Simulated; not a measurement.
# FeF3 (ReO3 type): the equilibrium volume, part 2 of 3

Aim: the volume at which the pressure of FeF3 (ReO3 type) vanishes. The start comes from a prototype table, not from a measured structure.

DFT PBE+U (U_eff = 4 eV on Fe 3d), scalar-relativistic, plane waves, PAW. The steps go on from the part before.

### 4 Next volume: 15.197 Å³/atom (PBE+U, 6×6×6 mesh)

File input.yaml:

```yaml
crystal:
  lattice:
    - [3.9318942389, 0.0, 0.0]
    - [0.0, 3.9318942389, 0.0]
    - [0.0, 0.0, 3.9318942389]
  atoms:
    - { symbol: Fe, position: [0.0, 0.0, 0.0], spin: 4.52 }
    - { symbol: F, position: [0.5, 0.0, 0.0] }
    - { symbol: F, position: [0.0, 0.0, 0.5] }
    - { symbol: F, position: [0.0, 0.5, 0.0] }
basis:
  ecutwfc: 420
  ecutrho_ratio: 4
kpoints:
  mp_grid: { grid: [6, 6, 6] }
hamiltonian:
  xc: pbe
  hubbard:
    sites:
      - { species: Fe, l: d, u_eff: 4.0, starting_ns: start.occupation_matrices }
    ns_hold: { iters: 6 }
scf:
  occupations: { method: gaussian, width: 0.05 }
  lower_state_search: "off"
output:
  forces: true
  stress: true
  eigenvalues: true
  populations: true
  hubbard: { sites: [{ species: Fe, l: d }] }
magnetization:
  spin_polarized: true
```

start.occupation_matrices holds the open shells' occupation matrices from the neighbouring geometry.

On the command line:

```sh
dft run input.yaml --threads 2 --pin off --max-ram 2662MiB --backend cpu --events-out ev --progress --plain --runs-dir out
```

Log:

```text
Warning: RAYON_NUM_THREADS=2 ignored (pool sized by the plan → 2); use --threads N
Fe: projections on atomic orbitals take those of the free atom [Ne] 3s2 3p6 3d6 4s2, of charge +0.00 (hamiltonian.pseudopotentials.projection_atoms); the dataset's partial waves leave at most 1.1e-6 of an orbital's norm unspanned inside its sphere
F: projections on atomic orbitals take those of the free atom [He] 2s2 2p5, of charge +0.00 (hamiltonian.pseudopotentials.projection_atoms); the dataset's partial waves leave at most 1.6e-8 of an orbital's norm unspanned inside its sphere
hamiltonian.hubbard.sites[].starting_ns: atoms 0 take their starting occupation matrices from start.occupation_matrices, whose run converged (SHA-256 )
[... 9 set-up lines as earlier in the session ...]
Crystal: 4 atoms, lattice volume = 60.786 Å³
Basis set: ecut = 420 eV, 1213 PW (Γ), exchange–correlation on 54×54×54 points (8 copies of the dense FFT grid, shifted against one another)
Bands: 25, of which v1, the nominal top of the filled ones, is band 19 counted from 1 (18 counted from 0)
[... 1 set-up line as earlier in the session ...]
Space group: Pm-3m (ITA 221), of the structure as read, at distance tolerance 3.9e-5 Å
Magnetic group: BNS 221.92 (UNI 1594), of the structure as read, at distance tolerance 3.9e-5 Å
k-points: 20 of 216
[... 6 set-up lines as earlier in the session ...]
Starting moments: Σ|m| = 4.52 μB on 1 of 4 sites
[... 2 set-up lines as earlier in the session ...]
SCF iter   1: F=—  HF=-6913.429811 eV  |F-HF|=—  |Δ(HF+E_count)|=         —  Δρ=4.62e-1 (↑1.10e-1 ↓4.62e-1)  dr2=1.80e2  dr2_m=1.96e1  M=2.191 μB ∫|m|=2.191 μB  β_m=0.30  ethr=3.10e-3  ⟨swp⟩=6.0  Hψ=4475  notcnv=0
preconditioner: auto → none  [metal: Δε(μ)=0.027 eV  Ē_g=14.967 eV  σ=0.050 eV  W_gap=0.30  n_scr=18 (ndim 8)  ℏωp=25.6 eV  f_vac=0.270  D(μ)=9.11/eV (n_scr^D=146)  sad-step TF]
SCF iter   2: F=—  HF=-6908.580117 eV  |F-HF|=—  |Δ(HF+E_count)|=    4.85e0  Δρ=1.67e-1 (↑7.74e-2 ↓1.67e-1)  dr2=1.72e1  dr2_m=2.97e0  M=5.000 μB ∫|m|=5.004 μB  β_m=1.00  ethr=3.10e-3  ⟨swp⟩=4.0  Hψ=2789  notcnv=0  defer=47
preconditioner: auto → Resta (q_TF=auto, 2.512 Å⁻¹)  ε∞=3.3  [insulator: Δε(μ)=2.868 eV  Ē_g=17.071 eV  σ=0.050 eV  W_gap=1.00  n_scr=18 (ndim 8)  ℏωp=25.6 eV  f_vac=0.244  D(μ)=0.00/eV (n_scr^D=0)  ε∞_Penn≈3.3]
spin=Collinear: Resta preconditioning applied to the charge; magnetization (m = ρ↑ − ρ↓) channel mixes plain (no charge-response kernel on spin).
SCF iter   3: F=—  HF=-6904.479701 eV  |F-HF|=—  |Δ(HF+E_count)|=    4.10e0  Δρ=6.74e-2 (↑5.86e-2 ↓6.74e-2)  dr2=6.41e0  dr2_m=2.71e-2  M=5.000 μB ∫|m|=5.006 μB  β_m=1.00  ethr=3.10e-3  ⟨swp⟩=3.5  Hψ=2448  notcnv=0  defer=67
SCF iter   4: F=—  HF=-6903.689631 eV  |F-HF|=—  |Δ(HF+E_count)|=   7.90e-1  Δρ=1.87e-2 (↑1.69e-2 ↓1.87e-2)  dr2=4.36e-1  dr2_m=3.11e-2  M=5.000 μB ∫|m|=5.003 μB  β_m=0.30  ethr=3.10e-3  ⟨swp⟩=3.2  Hψ=2341  notcnv=0  defer=76
Mixer restart at iter 4: flushing history
spin-set hold released at iteration 4 (site moments contracting): the magnetisation degrees of freedom join the quasi-Newton model from the next iteration; the mixer history was flushed
SCF iter   5: F=—  HF=-6904.068928 eV  |F-HF|=—  |Δ(HF+E_count)|=   3.79e-1  Δρ=1.28e-2 (↑1.09e-2 ↓1.28e-2)  dr2=1.10e-1  dr2_m=2.68e-2  M=5.000 μB ∫|m|=5.002 μB  β_m=0.57  ethr=1.18e-3  ⟨swp⟩=2.0  Hψ=1724  notcnv=0  defer=77
SCF iter   6: F=—  HF=-6904.489500 eV  |F-HF|=—  |Δ(HF+E_count)|=   4.21e-1  Δρ=8.49e-3 (↑5.68e-3 ↓8.49e-3)  dr2=9.83e-2  dr2_m=2.97e-3  M=5.000 μB ∫|m|=5.005 μB  β_m=0.53  ethr=2.98e-4  ⟨swp⟩=2.5  Hψ=1947  notcnv=0  defer=77
SCF iter   7: F=—  HF=-6904.483226 eV  |F-HF|=—  |Δ(HF+E_count)|=   6.27e-3  Δρ=1.25e-3 (↑9.27e-4 ↓1.25e-3)  dr2=8.69e-4  dr2_m=3.50e-4  M=5.000 μB ∫|m|=5.005 μB  β_m=0.53  ethr=2.66e-4  ⟨swp⟩=2.1  Hψ=1573  notcnv=0  defer=77
Mixer restart at iter 7: flushing history
SCF iter   8: F=—  HF=-6904.484372 eV  |F-HF|=—  |Δ(HF+E_count)|=         —  Δρ=4.48e-4 (↑3.44e-4 ↓4.48e-4)  dr2=1.62e-4  dr2_m=5.87e-5  M=5.000 μB ∫|m|=5.005 μB  β_m=0.53  ethr=2.35e-6  ⟨swp⟩=2.1  Hψ=1899  notcnv=0  defer=77
SCF iter   9: F=—  HF=-6904.484562 eV  |F-HF|=—  |Δ(HF+E_count)|=   1.91e-4  Δρ=2.74e-4 (↑2.26e-4 ↓2.74e-4)  dr2=8.23e-5  dr2_m=2.23e-5  M=5.000 μB ∫|m|=5.005 μB  β_m=0.77  ethr=4.37e-7  ⟨swp⟩=2.0  Hψ=1112  notcnv=0  defer=77
SCF iter  10: F=—  HF=-6904.484612 eV  |F-HF|=—  |Δ(HF+E_count)|=   4.99e-5  Δρ=1.25e-4 (↑8.10e-5 ↓1.25e-4)  dr2=1.64e-5  dr2_m=8.25e-7  M=5.000 μB ∫|m|=5.005 μB  β_m=0.67  ethr=2.22e-7  ⟨swp⟩=2.2  Hψ=1531  notcnv=0  defer=77
SCF iter  11: F=—  HF=-6904.484608 eV  |F-HF|=—  |Δ(HF+E_count)|=   4.55e-6  Δρ=3.92e-5 (↑2.99e-5 ↓3.92e-5)  dr2=3.24e-6  dr2_m=3.28e-8  M=5.000 μB ∫|m|=5.005 μB  β_m=0.68  ethr=4.42e-8  ⟨swp⟩=2.0  Hψ=1522  notcnv=0  defer=77
SCF iter  12: F=—  HF=-6904.484605 eV  |F-HF|=—  |Δ(HF+E_count)|=   2.61e-6  Δρ=2.69e-5 (↑9.33e-6 ↓2.69e-5)  dr2=7.06e-7  dr2_m=6.65e-8  M=5.000 μB ∫|m|=5.005 μB  β_m=0.77  ethr=8.77e-9  ⟨swp⟩=2.4  Hψ=1473  notcnv=0  defer=77
SCF iter  13: F=—  HF=-6904.484605 eV  |F-HF|=—  |Δ(HF+E_count)|=   6.02e-7  Δρ=1.00e-5 (↑9.61e-6 ↓1.00e-5)  dr2=1.51e-7  dr2_m=9.79e-9  M=5.000 μB ∫|m|=5.005 μB  β_m=0.76  ethr=1.91e-9  ⟨swp⟩=2.2  Hψ=1342  notcnv=0  defer=77
SCF iter  14: F=-6904.484604 eV  HF=-6904.484604 eV  |F-HF|=8.21e-9  |Δ(HF+E_count)|=   1.97e-7  Δρ=1.67e-6 (↑1.67e-6 ↓7.12e-7)  dr2=3.00e-9  dr2_m=3.47e-10  M=5.000 μB ∫|m|=5.005 μB  ethr=2.70e-10  ⟨swp⟩=7.9  Hψ=4413  notcnv=0
SCF 1 converged in 14 iterations: F = -6904.484604 eV  dr2 = 3.00e-9
SCF converged after 14 iterations
Magnetization: 5.0000 μB (21.0000 up, 16.0000 down)
Absolute magnetization: 5.0051 μB (∫|ρ↑−ρ↓|, with the PAW one-centre terms)
Spin contamination: 0.0024 ħ² per cell (⟨S²⟩ above its minimum at these occupations)
Per-site moments (μB) at R_I (Å): [(4.101231081717816, 0.810953186773125), (0.16532337192372268, 0.810953186773125), (0.1653233719237239, 0.810953186773125), (0.1653233719237234, 0.810953186773125)]
Free energy (F): -6904.484604 eV
Harris-Foulkes:  -6904.484604 eV  (|F-HF|=8.21e-9)
Internal energy: -6904.484604 eV  (E = F + TS)
E sigma→0 (E₀):  -6904.484604 eV
Fermi energy:    2.102038 eV
--- Per-component energies (eV) ---
  E_band       = -669.465653
  E_kinetic    = 945.489140
  E_local      = -5797.849483  (includes V_loc(G=0)·N_el)
  E_nonlocal   = 445.497776
  E_hartree    = 2344.298779
  E_xc         = -351.133025
  E_vxc        = -450.284737  (∫ρ·V_xc dr)
  E_hubbard    = 1.144839  (on-site DFT+U / exact-exchange correction)
  E_vhub       = -8.912814  (the Hubbard potential's part of the band-sum identity)
  E_paw        = -1966.516321  (= ΣΔE_a)
  E_vpaw       = -492.010704  (= ΣTr[D̂ρ^β])
  E_aug_tail   = 0.007250  (compensation charges beyond the density's cutoff)
  E_ewald      = -2525.423558
  E_smearing   = -0.000000  (= −TS)
  E_closure    = 0.000000  (closes the sum)
  Σ components = -6904.484604   (vs F -6904.484604, Δ=0.00e0)
--- Specified on-site occupations, and those of the state reported ---
  electrons in the specified blocks: 5.5995 specified, 5.6012 found
  site 0 (l=d) ↓: largest change of an orbital's occupation 0.0006; electrons 0.6297 specified, 0.6314 found; spectral distance 0.0009
  site 0 (l=d) ↑: largest change of an orbital's occupation 0.0000; electrons 4.9698 specified, 4.9698 found; spectral distance 0.0001
--- Forces (eV/Å), atoms counted from 1 ---
  atom   1  Fe    -0.00000000     0.00000000     0.00000000
  atom   2  F     -0.00000000    -0.00000000    -0.00000000
  atom   3  F      0.00000000     0.00000000     0.00000000
  atom   4  F      0.00000000    -0.00000000    -0.00000000
  max |Σ_I F_I| component: 2.27e-29 eV/Å
--- Stress (GPa, compression-positive) ---
       -0.780871       0.000000       0.000000
        0.000000      -0.780871       0.000000
        0.000000       0.000000      -0.780871
  P = ⅓ Tr σ = -0.7809 GPa (-7.809 kbar)
--- Band table (eV; the first three rows and the last of 40) ---
  k-point 0 ↑: bands = ["-90.3536", "-56.2756", "-56.2756", "-56.2756", "-20.6371", "-20.0763", "-20.0763", "-5.2231", "-5.2231", "-5.2231", "-4.4173", "-4.4173", "-3.2055", "-3.2055", "-3.2055", "-0.6460", "-0.6460", "-0.6460", "-0.6163", "-0.6163", "-0.6163", "6.8876", "12.1939", "16.6652", "16.6652"]
[... 2 lines left out ...]
  k-point 19 ↓: bands = ["-85.0512", "-51.1006", "-51.1006", "-51.1006", "-19.6910", "-19.6910", "-19.6910", "-4.6389", "-3.1328", "-3.1328", "-2.1317", "-2.1317", "-2.1317", "0.2568", "0.2568", "0.2568", "4.0215", "4.0215", "4.0215", "5.7135", "5.7135", "12.4177", "13.9577", "13.9577", "13.9577"]
Occupation matrices written to <dir>
--- Löwdin populations: 4 sites ---
  site symbol       q [e]    m [muB]
     0     Fe     14.0585     4.2866
     1      F      7.5999     0.2237
     2      F      7.5999     0.2237
     3      F      7.5999     0.2237
  spilling = 0.003836 (of n_electrons = 37.000000)
--- Occupation matrices: 1 shell (run DFT+U table (all-electron-ortho-atomic); ε = 4.50e-4) ---
  Fe0 d_3D: site group Oh (m-3m)
  Fe0 d_3D up     Tr n = 4.9698  λ = 0.993 0.993 0.995 0.995 0.995  [2× z2 0.50 (Eg 1.00) Eg(1.00) | 3× xz 0.33 (T2g 1.00) T2g(1.00)]
  Fe0 d_3D dn     Tr n = 0.6314  λ = 0.091 0.091 0.091 0.179 0.179  [3× xz 0.33 (T2g 1.00) T2g(1.00) | 2× z2 0.50 (Eg 1.00) Eg(1.00)]
  specified occupation → Fe0 d_3D up: matrix, ‖Δ‖_F = 0.0001, Tr Δ = -0.0001, displaced = 0.0001, d_λ = 0.0001; orbital distance = 0.0000
  specified occupation → Fe0 d_3D dn: matrix, ‖Δ‖_F = 0.0009, Tr Δ = -0.0017, displaced = 0.0008, d_λ = 0.0009; orbital distance = 0.0000
  Tr n, λ and their labels are of the run-group-symmetrised matrices; stabiliser: 48 of 96 elements of G0×{1,Θ} (closed), max defect 2.6e-15 at τ = 9.5e-5
```

Wall time 3 s (2 threads of Arm Neoverse V2, shared host); peak memory 0.35 GiB.

This gives: volume 15.197 Å³/atom, pressure -0.78 GPa, gap on the mesh 2.00 eV, spin moments in the atoms' spheres Fe 4.10; F 0.17 μB.

### 5 Volume 15.075 Å³/atom (PBE+U, 6×6×6 mesh)

Changes to input.yaml since step 4:

```diff
@@ -2,7 +2,7 @@
   lattice:
-    - [3.9318942389, 0.0, 0.0]
-    - [0.0, 3.9318942389, 0.0]
-    - [0.0, 0.0, 3.9318942389]
+    - [3.9213525705, 0.0, 0.0]
+    - [0.0, 3.9213525705, 0.0]
+    - [0.0, 0.0, 3.9213525705]
   atoms:
-    - { symbol: Fe, position: [0.0, 0.0, 0.0], spin: 4.52 }
+    - { symbol: Fe, position: [0.0, 0.0, 0.0], spin: 4.51 }
     - { symbol: F, position: [0.5, 0.0, 0.0] }
```

start.occupation_matrices holds the open shells' occupation matrices from the neighbouring geometry.

On the command line:

```sh
dft run input.yaml --threads 2 --pin off --max-ram 2662MiB --backend cpu --events-out ev --progress --plain --runs-dir out
```

Log:

```text
Warning: RAYON_NUM_THREADS=2 ignored (pool sized by the plan → 2); use --threads N
Fe: projections on atomic orbitals take those of the free atom [Ne] 3s2 3p6 3d6 4s2, of charge +0.00 (hamiltonian.pseudopotentials.projection_atoms); the dataset's partial waves leave at most 1.1e-6 of an orbital's norm unspanned inside its sphere
F: projections on atomic orbitals take those of the free atom [He] 2s2 2p5, of charge +0.00 (hamiltonian.pseudopotentials.projection_atoms); the dataset's partial waves leave at most 1.6e-8 of an orbital's norm unspanned inside its sphere
hamiltonian.hubbard.sites[].starting_ns: atoms 0 take their starting occupation matrices from start.occupation_matrices, whose run converged (SHA-256 )
[... 9 set-up lines as earlier in the session ...]
Crystal: 4 atoms, lattice volume = 60.299 Å³
Basis set: ecut = 420 eV, 1189 PW (Γ), exchange–correlation on 54×54×54 points (8 copies of the dense FFT grid, shifted against one another)
Bands: 25, of which v1, the nominal top of the filled ones, is band 19 counted from 1 (18 counted from 0)
[... 2 set-up lines as earlier in the session ...]
Magnetic group: BNS 221.92 (UNI 1594), of the structure as read, at distance tolerance 3.9e-5 Å
k-points: 20 of 216
[... 6 set-up lines as earlier in the session ...]
Starting moments: Σ|m| = 4.51 μB on 1 of 4 sites
[... 2 set-up lines as earlier in the session ...]
SCF iter   1: F=—  HF=-6913.292057 eV  |F-HF|=—  |Δ(HF+E_count)|=         —  Δρ=4.60e-1 (↑1.10e-1 ↓4.60e-1)  dr2=1.77e2  dr2_m=1.92e1  M=2.212 μB ∫|m|=2.212 μB  β_m=0.30  ethr=3.10e-3  ⟨swp⟩=6.0  Hψ=4467  notcnv=0
preconditioner: auto → none  [metal: Δε(μ)=0.027 eV  Ē_g=15.007 eV  σ=0.050 eV  W_gap=0.30  n_scr=18 (ndim 8)  ℏωp=25.8 eV  f_vac=0.266  D(μ)=8.88/eV (n_scr^D=146)  sad-step TF]
SCF iter   2: F=—  HF=-6908.450292 eV  |F-HF|=—  |Δ(HF+E_count)|=    4.84e0  Δρ=1.67e-1 (↑7.71e-2 ↓1.67e-1)  dr2=1.68e1  dr2_m=2.97e0  M=5.000 μB ∫|m|=5.004 μB  β_m=1.00  ethr=3.10e-3  ⟨swp⟩=4.1  Hψ=2817  notcnv=0  defer=50
preconditioner: auto → Resta (q_TF=auto, 2.515 Å⁻¹)  ε∞=3.3  [insulator: Δε(μ)=2.816 eV  Ē_g=17.106 eV  σ=0.050 eV  W_gap=1.00  n_scr=18 (ndim 8)  ℏωp=25.8 eV  f_vac=0.245  D(μ)=0.00/eV (n_scr^D=0)  ε∞_Penn≈3.3]
spin=Collinear: Resta preconditioning applied to the charge; magnetization (m = ρ↑ − ρ↓) channel mixes plain (no charge-response kernel on spin).
SCF iter   3: F=—  HF=-6904.432603 eV  |F-HF|=—  |Δ(HF+E_count)|=    4.02e0  Δρ=6.68e-2 (↑5.83e-2 ↓6.68e-2)  dr2=6.25e0  dr2_m=2.61e-2  M=5.000 μB ∫|m|=5.006 μB  β_m=1.00  ethr=3.10e-3  ⟨swp⟩=3.5  Hψ=2438  notcnv=0  defer=67
SCF iter   4: F=—  HF=-6903.688100 eV  |F-HF|=—  |Δ(HF+E_count)|=   7.45e-1  Δρ=1.83e-2 (↑1.66e-2 ↓1.83e-2)  dr2=4.03e-1  dr2_m=3.08e-2  M=5.000 μB ∫|m|=5.003 μB  β_m=0.30  ethr=3.10e-3  ⟨swp⟩=3.2  Hψ=2340  notcnv=0  defer=76
Mixer restart at iter 4: flushing history
spin-set hold released at iteration 4 (site moments contracting): the magnetisation degrees of freedom join the quasi-Newton model from the next iteration; the mixer history was flushed
SCF iter   5: F=—  HF=-6904.070932 eV  |F-HF|=—  |Δ(HF+E_count)|=   3.83e-1  Δρ=1.27e-2 (↑1.08e-2 ↓1.27e-2)  dr2=1.06e-1  dr2_m=2.61e-2  M=5.000 μB ∫|m|=5.002 μB  β_m=0.58  ethr=1.09e-3  ⟨swp⟩=2.1  Hψ=1731  notcnv=0  defer=76
SCF iter   6: F=—  HF=-6904.492705 eV  |F-HF|=—  |Δ(HF+E_count)|=   4.22e-1  Δρ=8.60e-3 (↑5.60e-3 ↓8.60e-3)  dr2=9.74e-2  dr2_m=2.90e-3  M=5.000 μB ∫|m|=5.005 μB  β_m=0.53  ethr=2.88e-4  ⟨swp⟩=2.5  Hψ=1949  notcnv=0  defer=76
SCF iter   7: F=—  HF=-6904.483992 eV  |F-HF|=—  |Δ(HF+E_count)|=   8.71e-3  Δρ=1.22e-3 (↑9.27e-4 ↓1.22e-3)  dr2=8.43e-4  dr2_m=3.36e-4  M=5.000 μB ∫|m|=5.004 μB  β_m=0.53  ethr=2.63e-4  ⟨swp⟩=2.2  Hψ=1580  notcnv=0  defer=76
Mixer restart at iter 7: flushing history
SCF iter   8: F=—  HF=-6904.485151 eV  |F-HF|=—  |Δ(HF+E_count)|=         —  Δρ=4.31e-4 (↑3.30e-4 ↓4.31e-4)  dr2=1.62e-4  dr2_m=5.22e-5  M=5.000 μB ∫|m|=5.005 μB  β_m=0.53  ethr=2.28e-6  ⟨swp⟩=2.1  Hψ=1922  notcnv=0  defer=76
SCF iter   9: F=—  HF=-6904.485338 eV  |F-HF|=—  |Δ(HF+E_count)|=   1.87e-4  Δρ=2.64e-4 (↑2.17e-4 ↓2.64e-4)  dr2=8.29e-5  dr2_m=1.97e-5  M=5.000 μB ∫|m|=5.005 μB  β_m=0.77  ethr=4.39e-7  ⟨swp⟩=1.9  Hψ=1059  notcnv=0  defer=76
SCF iter  10: F=—  HF=-6904.485388 eV  |F-HF|=—  |Δ(HF+E_count)|=   4.99e-5  Δρ=1.32e-4 (↑8.44e-5 ↓1.32e-4)  dr2=1.80e-5  dr2_m=8.85e-7  M=5.000 μB ∫|m|=5.005 μB  β_m=0.67  ethr=2.24e-7  ⟨swp⟩=2.0  Hψ=1447  notcnv=0  defer=76
SCF iter  11: F=—  HF=-6904.485383 eV  |F-HF|=—  |Δ(HF+E_count)|=   5.00e-6  Δρ=3.57e-5 (↑2.91e-5 ↓3.57e-5)  dr2=2.95e-6  dr2_m=2.81e-8  M=5.000 μB ∫|m|=5.005 μB  β_m=0.69  ethr=4.85e-8  ⟨swp⟩=2.0  Hψ=1520  notcnv=0  defer=76
SCF iter  12: F=—  HF=-6904.485381 eV  |F-HF|=—  |Δ(HF+E_count)|=   2.46e-6  Δρ=2.76e-5 (↑9.25e-6 ↓2.76e-5)  dr2=6.98e-7  dr2_m=6.94e-8  M=5.000 μB ∫|m|=5.005 μB  β_m=0.78  ethr=7.97e-9  ⟨swp⟩=2.4  Hψ=1494  notcnv=0  defer=76
SCF iter  13: F=—  HF=-6904.485380 eV  |F-HF|=—  |Δ(HF+E_count)|=   5.46e-7  Δρ=9.53e-6 (↑9.44e-6 ↓9.53e-6)  dr2=1.35e-7  dr2_m=9.10e-9  M=5.000 μB ∫|m|=5.005 μB  β_m=0.77  ethr=1.89e-9  ⟨swp⟩=2.1  Hψ=1318  notcnv=0  defer=76
SCF iter  14: F=-6904.485380 eV  HF=-6904.485380 eV  |F-HF|=5.89e-9  |Δ(HF+E_count)|=   1.67e-7  Δρ=1.52e-6 (↑1.52e-6 ↓7.02e-7)  dr2=2.29e-9  dr2_m=3.26e-10  M=5.000 μB ∫|m|=5.005 μB  ethr=2.70e-10  ⟨swp⟩=8.0  Hψ=4389  notcnv=0
SCF 1 converged in 14 iterations: F = -6904.485380 eV  dr2 = 2.29e-9
SCF converged after 14 iterations
Magnetization: 5.0000 μB (21.0000 up, 16.0000 down)
Absolute magnetization: 5.0050 μB (∫|ρ↑−ρ↓|)
Spin contamination: 0.0024 ħ² per cell (⟨S²⟩ above its minimum at these occupations)
Per-site moments (μB) at R_I (Å): [(4.097265396395549, 0.808778967665625), (0.16554479385573448, 0.808778967665625), (0.16554479385573415, 0.808778967665625), (0.16554479385573406, 0.808778967665625)]
Free energy (F): -6904.485380 eV
Harris-Foulkes:  -6904.485380 eV  (|F-HF|=5.89e-9)
Internal energy: -6904.485380 eV  (E = F + TS)
E sigma→0 (E₀):  -6904.485380 eV
Fermi energy:    2.215255 eV
--- Per-component energies (eV) ---
  E_band       = -666.648315
  E_kinetic    = 945.911062
  E_local      = -5787.453487  (includes V_loc(G=0)·N_el)
  E_nonlocal   = 445.565573
  E_hartree    = 2340.362908
  E_xc         = -351.241944
  E_vxc        = -450.436642  (∫ρ·V_xc dr)
  E_hubbard    = 1.146253  (on-site DFT+U / exact-exchange correction)
  E_vhub       = -8.912176  (the Hubbard potential's part of the band-sum identity)
  E_paw        = -1966.570280  (= ΣΔE_a)
  E_vpaw       = -492.055812  (= ΣTr[D̂ρ^β])
  E_aug_tail   = 0.007122  (compensation charges beyond the density's cutoff)
  E_ewald      = -2532.212587
  E_smearing   = -0.000000  (= −TS)
  E_closure    = 0.000000  (closes the sum)
  Σ components = -6904.485380   (vs F -6904.485380, Δ=0.00e0)
--- Specified on-site occupations, and those of the state reported ---
  electrons in the specified blocks: 5.6012 specified, 5.6023 found
  site 0 (l=d) ↓: largest change of an orbital's occupation 0.0003; electrons 0.6314 specified, 0.6325 found; spectral distance 0.0005
  site 0 (l=d) ↑: largest change of an orbital's occupation 0.0000; electrons 4.9698 specified, 4.9699 found; spectral distance 0.0000
--- Forces (eV/Å), atoms counted from 1 ---
  atom   1  Fe    -0.00000000     0.00000000     0.00000000
  atom   2  F     -0.00000000    -0.00000000     0.00000000
  atom   3  F      0.00000000     0.00000000     0.00000000
  atom   4  F      0.00000000     0.00000000     0.00000000
  max |Σ_I F_I| component: 2.05e-29 eV/Å
--- Stress (GPa, compression-positive) ---
        0.000547       0.000000       0.000000
        0.000000       0.000547       0.000000
        0.000000       0.000000       0.000547
  P = ⅓ Tr σ = 0.0005 GPa (0.005 kbar)
--- Band table (eV; the first three rows and the last of 40) ---
  k-point 0 ↑: bands = ["-90.2402", "-56.1634", "-56.1634", "-56.1634", "-20.5939", "-20.0236", "-20.0236", "-5.1160", "-5.1160", "-5.1160", "-4.2939", "-4.2939", "-3.1566", "-3.1566", "-3.1566", "-0.5809", "-0.5809", "-0.5809", "-0.5540", "-0.5540", "-0.5540", "7.0159", "12.3295", "16.8190", "16.8190"]
[... 2 lines left out ...]
  k-point 19 ↓: bands = ["-84.9370", "-50.9882", "-50.9882", "-50.9882", "-19.6344", "-19.6344", "-19.6344", "-4.5971", "-3.0865", "-3.0865", "-2.0903", "-2.0903", "-2.0903", "0.3279", "0.3279", "0.3279", "4.1408", "4.1408", "4.1408", "5.8572", "5.8572", "12.4959", "14.1024", "14.1024", "14.1024"]
Occupation matrices written to <dir>
--- Löwdin populations: 4 sites ---
  site symbol       q [e]    m [muB]
     0     Fe     14.0605     4.2843
     1      F      7.5994     0.2245
     2      F      7.5994     0.2245
     3      F      7.5994     0.2245
  spilling = 0.003816 (of n_electrons = 37.000000)
--- Occupation matrices: 1 shell (run DFT+U table (all-electron-ortho-atomic); ε = 5.12e-4) ---
  Fe0 d_3D: site group Oh (m-3m)
  Fe0 d_3D up     Tr n = 4.9699  λ = 0.993 0.993 0.995 0.995 0.995  [2× z2 0.50 (Eg 1.00) Eg(1.00) | 3× xz 0.33 (T2g 1.00) T2g(1.00)]
  Fe0 d_3D dn     Tr n = 0.6325  λ = 0.091 0.091 0.091 0.179 0.179  [3× xz 0.33 (T2g 1.00) T2g(1.00) | 2× z2 0.50 (Eg 1.00) Eg(1.00)]
  specified occupation → Fe0 d_3D up: matrix, ‖Δ‖_F = 0.0000, Tr Δ = -0.0000, displaced = 0.0000, d_λ = 0.0000; orbital distance = 0.0000
  specified occupation → Fe0 d_3D dn: matrix, ‖Δ‖_F = 0.0005, Tr Δ = -0.0011, displaced = 0.0005, d_λ = 0.0005; orbital distance = 0.0000
  Tr n, λ and their labels are of the run-group-symmetrised matrices; stabiliser: 48 of 96 elements of G0×{1,Θ} (closed), max defect 2.3e-15 at τ = 1.1e-4
```

It took 3 s on 2 threads of Arm Neoverse V2, shared host; peak memory 0.35 GiB.

Read off: volume 15.075 Å³/atom, pressure 0.00 GPa, gap on the mesh 1.99 eV, spin moments in the atoms' spheres Fe 4.10; F 0.17 μB.

(Continued in part 3 of 3.)
